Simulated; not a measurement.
# Si2B: what a guessed cell relaxes into, part 2 of 2

Aim: relax a trial structure of Si2B and see where it ends.

DFT PBE, scalar-relativistic, plane waves, PAW. Earlier steps stand in the parts before.

## Step 4: Relaxation on the finer mesh

The end of the coarse run is made exact in the group found at a tolerance of 0.06 Å and reduced to its primitive cell.

input.yaml

```yaml
crystal:
  lattice:
    - [2.5693730452, -3.3282377266, 0.0]
    - [2.5693730452, 3.3282377266, 0.0]
    - [0.0, 0.0, 2.4022847693]
  atoms:
    - { symbol: Si, position: [0.0, 0.5, 0.0] }
    - { symbol: Si, position: [0.5, 0.0, 0.0] }
    - { symbol: B, position: [0.5, 0.5, 0.0] }
basis:
  ecutwfc: 420
kpoints:
  mp_grid: { grid: [12, 12, 20] }
hamiltonian:
  xc: pbe
scf:
  occupations: { method: gaussian, width: 0.1 }
output:
  forces: true
  stress: true
  eigenvalues: true
relax:
  adjacent_minimum: "off"
  f_tol: 0.01
  max_steps: 80
  cell: { stress_tol: 0.05 }
```

Command:

```sh
$ dft run input.yaml --threads 1 --pin off --max-ram 2560MiB --backend cpu --events-out ev --progress --plain --runs-dir out
```

Standard output:

```text
Warning: RAYON_NUM_THREADS=1 ignored (pool sized by the plan → 1); use --threads N
Engine: dft, x86_64-unknown-linux-gnu
Pseudopotentials: kind: paw
Pseudopotential: Si, paw, valence charge 4, recommended cutoff 420 eV (normal), Si.paw
Pseudopotential: B, paw, valence charge 3, recommended cutoff 420 eV (normal), B.paw
Functional definition: PBE
  parameter kappa = 0.804
  parameter beta = 0.06672455060314922
  exchange = pbe_x(kappa = kappa, mu = beta*pi^2/3)
  correlation = pbe_c(beta = beta)
Crystal: 3 atoms, lattice volume = 41.086 Å³
Basis set: ecut = 420 eV, 795 PW (Γ), exchange–correlation on 60×60×36 points (8 copies of the dense FFT grid, shifted against one another)
Bands: 10, of which v1, the nominal top of the filled ones, is band 6 counted from 1 (5 counted from 0)
Symmetry: 8 space group operations
Space group: Cmmm (ITA 65), of the structure as read, at distance tolerance 3.5e-5 Å
k-points: 473 of 2880
Non-local potential: Si, projectors of the file, l = 0: 2, l = 1: 2, l = 2: 2
Non-local potential: B, projectors of the file, l = 0: 2, l = 1: 2, l = 2: 1
PAW form: soft (Blöchl's): semilocal exchange-correlation on the pseudo side does not see the compensation charge
PAW one-centre angular grid: Si, 110 points (default); XC on 64 Gauss nodes
PAW one-centre angular grid: B, 110 points (default); XC on 64 Gauss nodes
Initial density: superposition of atomic densities (neutral atoms: chi_scale 0, normalization atom), corrected by the library's trained network
Initial wavefunctions: pseudopotential atomic-orbital guess
Functional: x = pbe(κ = 0.804, μ = 0.2195149727645171), c = pbe(β = 0.06672455060314922)
SCF iter   1: F=—  HF=-1425.175444 eV  |F-HF|=—  |Δ(HF+E_count)|=         —  Δρ=4.41e-3  dr2=8.26e-3  ethr=1.77e-3  ⟨swp⟩=5.3  Hψ=34719  notcnv=0
preconditioner: auto → none  [metal: Δε(μ)=0.009 eV  Ē_g=9.487 eV  σ=0.100 eV  W_gap=0.05  n_scr=6 (ndim 8)  ℏωp=19.2 eV  f_vac=0.000  D(μ)=1.30/eV (n_scr^D=6)  sad-step TF]
SCF iter   2: F=—  HF=-1425.174367 eV  |F-HF|=—  |Δ(HF+E_count)|=   1.08e-3  Δρ=2.60e-3  dr2=3.19e-3  ethr=7.51e-5  ⟨swp⟩=1.0  Hψ=8535  notcnv=0
SCF iter   3: F=—  HF=-1425.173702 eV  |F-HF|=—  |Δ(HF+E_count)|=   6.65e-4  Δρ=2.02e-4  dr2=2.66e-5  ethr=2.90e-5  ⟨swp⟩=2.5  Hψ=7271  notcnv=0
SCF iter   4: F=—  HF=-1425.173698 eV  |F-HF|=—  |Δ(HF+E_count)|=   4.15e-6  Δρ=7.70e-5  dr2=5.60e-6  ethr=2.42e-7  ⟨swp⟩=2.2  Hψ=6613  notcnv=0
iter 5 did not close the SCF: its close was put off for the readings that it lacked (scf_convergence_deferred on its scf_iter line)
SCF iter   5: F=-1425.173697 eV  HF=-1425.173697 eV  |F-HF|=3.91e-8  |Δ(HF+E_count)|=   9.70e-7  Δρ=1.44e-5  dr2=5.95e-8  ethr=5.09e-8  ⟨swp⟩=2.4  Hψ=6755  notcnv=0
SCF iter   6: F=-1425.173697 eV  HF=-1425.173697 eV  |F-HF|=7.59e-11  |Δ(HF+E_count)|=   4.96e-8  Δρ=1.59e-6  dr2=1.36e-9  ethr=5.41e-10  ⟨swp⟩=3.7  Hψ=19489  notcnv=0
SCF 1 converged in 6 iterations: F = -1425.173697 eV  dr2 = 1.36e-9
relax step   1: F+E_penalty+E_count = -1425.17369682 eV  Δ(F+E_penalty+E_count) = +0.000e0 eV  max|allowed force component| = 1.048e-30 eV/Å  Δτ_max = 0.0000 Å  P = +1.097 GPa  Ω = 41.086 Å³  (6 SCF iters, dr2 threshold 1.00e-7 eV, accepted)
Crystal: 3 atoms, lattice volume = 41.325 Å³
Initial density: handed on by an earlier stage of this run
Initial wavefunctions: those handed on with the density
iter 1 solved again at ethr=6.09e-6 eV; its pass at ethr=3.10e-3 eV (dr2=6.70e-4 eV) is discarded
SCF iter   1: F=—  HF=-1425.175757 eV  |F-HF|=—  |Δ(HF+E_count)|=         —  Δρ=9.00e-4  dr2=6.89e-4  ethr=6.09e-6  ⟨swp⟩=1.1  Hψ=33165  notcnv=0
preconditioner: auto → none  [metal: Δε(μ)=0.001 eV  Ē_g=9.455 eV  σ=0.100 eV  W_gap=0.01  n_scr=6 (ndim 8)  ℏωp=19.2 eV  f_vac=0.000  D(μ)=1.31/eV (n_scr^D=6)]
SCF iter   2: F=—  HF=-1425.175576 eV  |F-HF|=—  |Δ(HF+E_count)|=   1.81e-4  Δρ=2.07e-4  dr2=1.40e-5  ethr=6.09e-6  ⟨swp⟩=2.1  Hψ=6715  notcnv=0
SCF iter   3: F=—  HF=-1425.175567 eV  |F-HF|=—  |Δ(HF+E_count)|=   8.32e-6  Δρ=7.60e-5  dr2=1.73e-6  ethr=1.28e-7  ⟨swp⟩=1.4  Hψ=5396  notcnv=0
iter 4 did not close the SCF: its close was put off for the readings that it lacked (scf_convergence_deferred on its scf_iter line)
SCF iter   4: F=-1425.175567 eV  HF=-1425.175567 eV  |F-HF|=4.89e-9  |Δ(HF+E_count)|=   6.00e-8  Δρ=6.62e-6  dr2=9.38e-9  ethr=1.57e-8  ⟨swp⟩=2.0  Hψ=7277  notcnv=0
iter 5 did not close the SCF: its close was put off for the readings that it lacked (scf_convergence_deferred on its scf_iter line)
SCF iter   5: F=-1425.175567 eV  HF=-1425.175567 eV  |F-HF|=8.46e-11  |Δ(HF+E_count)|=   5.59e-9  Δρ=7.13e-7  dr2=1.40e-10  ethr=8.53e-11  ⟨swp⟩=2.4  Hψ=7429  notcnv=0
SCF iter   6: F=-1425.175567 eV  HF=-1425.175567 eV  |F-HF|=2.27e-13  |Δ(HF+E_count)|=  1.07e-10  Δρ=7.11e-8  dr2=1.59e-12  ethr=1.27e-12  ⟨swp⟩=1.0  Hψ=14015  notcnv=0
SCF 2 converged in 6 iterations: F = -1425.175567 eV  dr2 = 1.59e-12
relax step   2: F+E_penalty+E_count = -1425.17556744 eV  Δ(F+E_penalty+E_count) = -1.871e-3 eV  max|allowed force component| = 6.262e-30 eV/Å  Δτ_max = 0.0000 Å  P = +0.416 GPa  Ω = 41.325 Å³  energy of the carried Pulay correction = -1.040e-4 eV  (6 SCF iters, dr2 threshold 3.00e-7 eV, accepted)
Crystal: 3 atoms, lattice volume = 41.480 Å³
Basis set: ecut = 420 eV, 791 PW (Γ), exchange–correlation on 60×60×36 points (8 copies of the dense FFT grid, shifted against one another)
iter 1 solved again at ethr=4.45e-6 eV; its pass at ethr=3.10e-3 eV (dr2=4.89e-4 eV) is discarded
SCF iter   1: F=—  HF=-1425.176224 eV  |F-HF|=—  |Δ(HF+E_count)|=         —  Δρ=7.90e-4  dr2=5.16e-4  ethr=4.45e-6  ⟨swp⟩=1.9  Hψ=34515  notcnv=0
preconditioner: auto → none  [metal: Δε(μ)=0.009 eV  Ē_g=9.437 eV  σ=0.100 eV  W_gap=0.05  n_scr=6 (ndim 8)  ℏωp=19.1 eV  f_vac=0.000  D(μ)=1.33/eV (n_scr^D=6)]
SCF iter   2: F=—  HF=-1425.176096 eV  |F-HF|=—  |Δ(HF+E_count)|=   1.28e-4  Δρ=1.90e-4  dr2=1.17e-5  ethr=4.45e-6  ⟨swp⟩=2.2  Hψ=6725  notcnv=0
SCF iter   3: F=—  HF=-1425.176089 eV  |F-HF|=—  |Δ(HF+E_count)|=   7.01e-6  Δρ=7.22e-5  dr2=1.54e-6  ethr=1.06e-7  ⟨swp⟩=1.3  Hψ=5258  notcnv=0
iter 4 did not close the SCF: its close was put off for the readings that it lacked (scf_convergence_deferred on its scf_iter line)
SCF iter   4: F=-1425.176089 eV  HF=-1425.176089 eV  |F-HF|=4.85e-9  |Δ(HF+E_count)|=   2.43e-7  Δρ=6.40e-6  dr2=9.78e-9  ethr=1.40e-8  ⟨swp⟩=2.0  Hψ=7214  notcnv=0
iter 5 did not close the SCF: its close was put off for the readings that it lacked (scf_convergence_deferred on its scf_iter line)
SCF iter   5: F=-1425.176089 eV  HF=-1425.176089 eV  |F-HF|=6.41e-11  |Δ(HF+E_count)|=   5.63e-9  Δρ=6.49e-7  dr2=1.28e-10  ethr=8.89e-11  ⟨swp⟩=2.5  Hψ=7409  notcnv=0
SCF iter   6: F=-1425.176089 eV  HF=-1425.176089 eV  |F-HF|=1.14e-12  |Δ(HF+E_count)|=  8.09e-11  Δρ=7.81e-8  dr2=2.35e-12  ethr=1.16e-12  ⟨swp⟩=1.0  Hψ=13898  notcnv=0
SCF 3 converged in 6 iterations: F = -1425.176089 eV  dr2 = 2.35e-12
relax step   3: F+E_penalty+E_count = -1425.17608915 eV  Δ(F+E_penalty+E_count) = -5.217e-4 eV  max|allowed force component| = 8.053e-31 eV/Å  Δτ_max = 0.0000 Å  P = +0.005 GPa  Ω = 41.480 Å³  energy of the carried Pulay correction = -1.724e-4 eV  (6 SCF iters, dr2 threshold 3.00e-7 eV, accepted)
Crystal: 3 atoms, lattice volume = 41.483 Å³
iter 1 solved again at ethr=1.41e-8 eV; its pass at ethr=3.10e-3 eV (dr2=1.56e-6 eV) is discarded
SCF iter   1: F=—  HF=-1425.176097 eV  |F-HF|=—  |Δ(HF+E_count)|=         —  Δρ=4.78e-5  dr2=1.76e-6  ethr=1.41e-8  ⟨swp⟩=2.6  Hψ=35511  notcnv=0
preconditioner: auto → none  [metal: Δε(μ)=0.009 eV  Ē_g=9.438 eV  σ=0.100 eV  W_gap=0.05  n_scr=6 (ndim 8)  ℏωp=19.1 eV  f_vac=0.000  D(μ)=1.34/eV (n_scr^D=6)]
SCF iter   2: F=—  HF=-1425.176091 eV  |F-HF|=—  |Δ(HF+E_count)|=   5.72e-6  Δρ=1.41e-5  dr2=6.71e-8  ethr=1.41e-8  ⟨swp⟩=2.4  Hψ=6780  notcnv=0
iter 3 did not close the SCF: its close was put off for the readings that it lacked (scf_convergence_deferred on its scf_iter line)
SCF iter   3: F=-1425.176091 eV  HF=-1425.176091 eV  |F-HF|=1.13e-9  |Δ(HF+E_count)|=   3.66e-9  Δρ=4.74e-6  dr2=6.32e-9  ethr=6.10e-10  ⟨swp⟩=1.6  Hψ=5843  notcnv=0
iter 4 did not close the SCF: its close was put off for the readings that it lacked (scf_convergence_deferred on its scf_iter line)
SCF iter   4: F=-1425.176091 eV  HF=-1425.176091 eV  |F-HF|=6.59e-11  |Δ(HF+E_count)|=   1.71e-9  Δρ=6.58e-7  dr2=1.12e-10  ethr=5.74e-11  ⟨swp⟩=2.0  Hψ=6925  notcnv=0
iter 5 did not close the SCF: its close was put off for the readings that it lacked (scf_convergence_deferred on its scf_iter line)
SCF iter   5: F=-1425.176091 eV  HF=-1425.176091 eV  |F-HF|=2.27e-13  |Δ(HF+E_count)|=  7.44e-11  Δρ=5.60e-8  dr2=1.34e-12  ethr=1.02e-12  ⟨swp⟩=2.5  Hψ=7405  notcnv=0
SCF iter   6: F=-1425.176091 eV  HF=-1425.176091 eV  |F-HF|=4.55e-13  |Δ(HF+E_count)|=  4.55e-13  Δρ=7.96e-9  dr2=2.64e-14  ethr=1.00e-12  ⟨swp⟩=1.0  Hψ=11356  notcnv=0
SCF 4 converged in 6 iterations: F = -1425.176091 eV  dr2 = 2.64e-14
relax step   4: F+E_penalty+E_count = -1425.17609125 eV  Δ(F+E_penalty+E_count) = -2.096e-6 eV  max|allowed force component| = 5.506e-31 eV/Å  Δτ_max = 0.0000 Å  P = +0.001 GPa  Ω = 41.483 Å³  energy of the carried Pulay correction = -1.738e-4 eV  (6 SCF iters, dr2 threshold 6.63e-9 eV, accepted)
Initial wavefunctions: pseudopotential atomic-orbital guess (no wavefunctions were taken with the density)
iter 1 solved again at ethr=6.44e-8 eV; its pass at ethr=3.10e-3 eV (dr2=7.08e-6 eV) is discarded
SCF iter   1: F=—  HF=-1425.176286 eV  |F-HF|=—  |Δ(HF+E_count)|=         —  Δρ=1.88e-5  dr2=1.38e-8  ethr=6.44e-8  ⟨swp⟩=3.1  Hψ=48839  notcnv=0
SCF iter   2: F=—  HF=-1425.176281 eV  |F-HF|=—  |Δ(HF+E_count)|=   5.22e-6  Δρ=9.60e-6  dr2=3.87e-9  ethr=1.25e-10  ⟨swp⟩=2.3  Hψ=7792  notcnv=0
SCF iter   3: F=—  HF=-1425.176281 eV  |F-HF|=—  |Δ(HF+E_count)|=   4.75e-8  Δρ=1.79e-6  dr2=4.15e-10  ethr=3.52e-11  ⟨swp⟩=2.0  Hψ=7344  notcnv=0
SCF iter   4: F=—  HF=-1425.176281 eV  |F-HF|=—  |Δ(HF+E_count)|=   1.30e-9  Δρ=3.82e-7  dr2=5.78e-11  ethr=3.77e-12  ⟨swp⟩=2.0  Hψ=7361  notcnv=0
iter 5 did not close the SCF: its close was put off for the readings that it lacked (scf_convergence_deferred on its scf_iter line)
SCF iter   5: F=-1425.176281 eV  HF=-1425.176281 eV  |F-HF|=1.36e-12  |Δ(HF+E_count)|=  9.09e-12  Δρ=1.06e-7  dr2=2.68e-12  ethr=1.00e-12  ⟨swp⟩=1.5  Hψ=5895  notcnv=0
SCF iter   6: F=-1425.176281 eV  HF=-1425.176281 eV  |F-HF|=0.00e0  |Δ(HF+E_count)|=  1.14e-12  Δρ=1.43e-8  dr2=8.62e-14  ethr=1.00e-12  ⟨swp⟩=4.0  Hψ=18677  notcnv=0
SCF 5 converged in 6 iterations: F = -1425.176281 eV  dr2 = 8.62e-14
relax step   5: F+E_penalty+E_count = -1425.17628092 eV  Δ(F+E_penalty+E_count) = -1.897e-4 eV  max|allowed force component| = 5.259e-31 eV/Å  Δτ_max = 0.0000 Å  P = +0.006 GPa  Ω = 41.483 Å³  stress off target by 2.25e-2 GPa  SCF on the basis re-selected at this cell (its energy is not comparable with the rows above)  (6 SCF iters)
basis re-selected at this cell: Δ(F+E_penalty+E_count) = -1.897e-4 eV, ΔP = +0.005 GPa vs the last step (what re-selecting the basis moved, of the pressure what is left beyond the Pulay correction that the steps carried, after the strain that the cell walked since its last selection, with what the two solves' SCF thresholds leave and, on support functions, any second-order correction that the steps lacked; it is no measure of the basis error at this ecutwfc). This SCF's stress stands 2.25e-2 GPa from its target on what of the cell is left free (relax.cell.stress_tol is 5.00e-2 GPa) and its largest allowed force component is 5.26e-31 eV/Å (relax.f_tol is 1.00e-2 eV/Å): within both
SCF converged after 6 iterations
Free energy (F): -1425.176281 eV
Harris-Foulkes:  -1425.176281 eV  (|F-HF|=0.00e0)
Internal energy: -1425.169592 eV  (E = F + TS)
E sigma→0 (E₀):  -1425.172936 eV
Entropy (-TS):   -0.006689 eV (-2.230 meV/atom)
Fermi energy:    8.180564 eV
--- Per-component energies (eV) ---
  E_band       = 30.820908
  E_kinetic    = 127.129167
  E_local      = -60.461577  (includes V_loc(G=0)·N_el)
  E_nonlocal   = 63.647105
  E_hartree    = 19.527619
  E_xc         = -142.288697
  E_vxc        = -131.441582  (∫ρ·V_xc dr)
  E_paw        = -1103.580068  (= ΣΔE_a)
  E_vpaw       = -7.107451  (= ΣTr[D̂ρ^β])
  E_aug_tail   = 0.000011  (compensation charges beyond the density's cutoff)
  E_ewald      = -329.143152
  E_smearing   = -0.006689  (= −TS)
  E_closure    = 0.000000  (closes the sum)
  Σ components = -1425.176281   (vs F -1425.176281, Δ=0.00e0)
--- Forces (eV/Å), atoms counted from 1 ---
  atom   1  Si     0.00000000     0.00000000     0.00000000
  atom   2  Si    -0.00000000     0.00000000    -0.00000000
  atom   3  B      0.00000000    -0.00000000     0.00000000
  max |Σ_I F_I| component: 1.16e-30 eV/Å
--- Stress (GPa, compression-positive) ---
        0.005881       0.000000       0.000000
        0.000000       0.022546      -0.000000
        0.000000      -0.000000      -0.010284
  P = ⅓ Tr σ = 0.0060 GPa (0.060 kbar)
--- Band table (eV; the first three rows and the last of 473) ---
  k-point 0: bands = ["-5.4418", "1.3429", "1.9399", "3.4863", "4.6071", "6.6887", "11.1061", "14.6309", "14.8401", "16.0162"]
  k-point 1: bands = ["-5.3828", "1.3945", "2.0002", "3.5381", "4.6564", "6.7421", "11.1601", "14.0201", "14.6768", "16.3280"]
  k-point 2: bands = ["-5.2061", "1.5485", "2.1808", "3.6926", "4.8038", "6.9017", "11.3029", "12.5680", "14.8128", "16.4797"]
  k-point 472: bands = ["1.5107", "2.0485", "3.4396", "4.5844", "4.7551", "5.9349", "7.1401", "10.7106", "13.2958", "15.0479"]
--- Relaxed structure (4 steps of the walk, 4 accepted, 1 SCFs on fresh bases) ---
  F+E_penalty+E_count = -1425.17628092 eV   max|allowed force component| = 5.259e-31 eV/Å   (the final SCF, on the basis selected at the relaxed cell)
  cell:  # Å, volume = 41.4831 Å³
    - [2.5587848166397564, -3.3596508856875094, -1.5653888405309443e-32]
    - [2.5587848166397564, 3.3596508856875094, -1.4748300147410457e-32]
    - [-1.4212555597955376e-32, 3.268217383963795e-34, 2.412756057224734]
  atoms:
    - { symbol: Si, position: [2.7755575615628914e-17, 0.5, -3.95373374381872e-36] }
    - { symbol: Si, position: [0.5, 2.7755575615628914e-17, -4.6975054381999175e-37] }
    - { symbol: B, position: [0.5, 0.5, 4.423484287639054e-36] }
```

Wall time 1.7 min (1 thread of Intel Xeon at 2.70GHz, shared host); peak memory 0.52 GiB.

Step by step:

```
step  E - E(step 1) (eV/cell)  largest force component (eV/Å)  pressure (GPa)  volume (Å³)
   1                   0.0000                          0.0000            1.10        41.09
   2                  -0.0019                          0.0000            0.42        41.33
   3                  -0.0024                          0.0000            0.01        41.48
   4                  -0.0024                          0.0000            0.00        41.48
   5                  -0.0026                          0.0000            0.01        41.48
```

Step 1 is the start. Step 5 repeats the geometry before it on a plane-wave basis chosen anew for that cell, so its energy need not be comparable with the rows above.

Lengths and angles in the start's conventional setting:

|  | before | after | change |
| --- | --- | --- | --- |
| a (Å) | 5.139 | 5.118 | -0.4 % |
| b (Å) | 6.656 | 6.719 | +0.9 % |
| c (Å) | 2.402 | 2.413 | +0.4 % |
| volume (Å³/atom) | 13.70 | 13.83 | +1.0 % |
| shortest distance (Å) | 2.102 | 2.112 | +0.4 % |
| space group (0.01 Å) | Cmmm | Cmmm | same |

The run keeps the 8 symmetry operations of the start, so it could not have lowered the symmetry.

## Step 5: Summary of results

This closing draws on all 2 parts. Changes of volume or cell count from the first structure of part 1.

| quantity | value |
| --- | --- |
| symmetry at the end (tolerance 0.05 Å) | space group Cmmm (No. 65) |
| conventional cell | a = 5.118 Å, b = 6.719 Å, c = 2.413 Å, α = 90.00°, β = 90.00°, γ = 90.00° |
| volume | 13.83 Å³/atom |
| energy over the elements | +0.79 eV/atom |
| gap on the mesh | none (metal) |

What this shows: The space group Cmmm (No. 65) is kept, and the volume per atom shrinks by 34.3 % from the first guess. With a positive formation energy it can't be a ground state. No finished test with a distortion of lower symmetry is shown, so the end may be a saddle point.
